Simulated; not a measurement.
# CsYbS2: the cost of one run

Computed with an electronic-structure code (reference: DFT r2SCAN, plane waves, PAW, scalar-relativistic, no spin polarisation, unless a step's input says otherwise).

## Step 1: The starting structure

The structure is hexagonal, space group P6_3/mmc (No. 194). The conventional cell has a = 4.042 Å, b = 4.042 Å, c = 16.065 Å, α = 90.00°, β = 90.00°, γ = 120.00°. Cs (site symmetry -6m2) has 6 S at 3.44 Å as nearest neighbours. Yb (site symmetry -3m) is surrounded by 6 S at 2.77 Å. S (site symmetry 3m) has 3 Yb at 2.77 Å and 3 Cs at 3.44 Å as nearest neighbours.

As a file:

```cif
data_structure
_symmetry_space_group_name_H-M 'P 1'
_symmetry_Int_Tables_number 1
_cell_length_a 4.0425
_cell_length_b 4.0425
_cell_length_c 16.0652
_cell_angle_alpha 90.000
_cell_angle_beta 90.000
_cell_angle_gamma 60.000
_cell_volume 227.36
loop_
_atom_site_label
_atom_site_type_symbol
_atom_site_fract_x
_atom_site_fract_y
_atom_site_fract_z
_atom_site_occupancy
Cs1 Cs 0.33330 0.33340 0.25000 1
Cs2 Cs 0.66660 0.66670 0.75000 1
Yb1 Yb 0.00000 0.00000 0.00000 1
Yb2 Yb 0.00000 0.00000 0.50000 1
S1 S 0.33330 0.33340 0.59251 1
S2 S 0.66660 0.66670 0.09251 1
S3 S 0.33330 0.33340 0.90749 1
S4 S 0.66670 0.66670 0.40749 1
```

## Step 2: Baseline

input.yaml reads:

```yaml
crystal:
  lattice:
    - [2.021245, 3.500897, 0.0]
    - [-2.021245, 3.500897, 0.0]
    - [0.0, 0.0, 16.065249]
  atoms:
    - { symbol: Cs, position: [0.3333, 0.3334, 0.25] }
    - { symbol: Cs, position: [0.6666, 0.6667, 0.75] }
    - { symbol: Yb, position: [0.0, 0.0, 0.0] }
    - { symbol: Yb, position: [0.0, 0.0, 0.5] }
    - { symbol: S, position: [0.3333, 0.3334, 0.59251] }
    - { symbol: S, position: [0.6666, 0.6667, 0.09251] }
    - { symbol: S, position: [0.3333, 0.3334, 0.90749] }
    - { symbol: S, position: [0.6667, 0.6667, 0.40749] }
  symmetry: { tolerance: 0.0003 }
kpoints:
  mp_grid: { grid: [5, 5, 2], shift: [0, 0, 0] }
magnetization:
  spin_polarized: false
scf:
  occupations: { method: cold, width: 0.0269 }
hamiltonian:
  pseudopotentials: { kind: paw }
  xc: r2scan
basis:
  ecutwfc: 500
output:
  forces: true
  stress: true
  eigenvalues: true
  write_density: true
  write_potential: true
  elf: true
  volumetric_format: npy
```

Command:

```bash
$ dft run input.yaml --threads 1 --pin off --max-ram 2560MiB --backend cpu --events-out ev --progress --plain --runs-dir out
```

**Question.** How long does this run take on 1 thread of Intel Xeon 6975P-C (Granite Rapids), shared host, and how much memory does it need?

About 18 s, with a peak of 1 GiB.
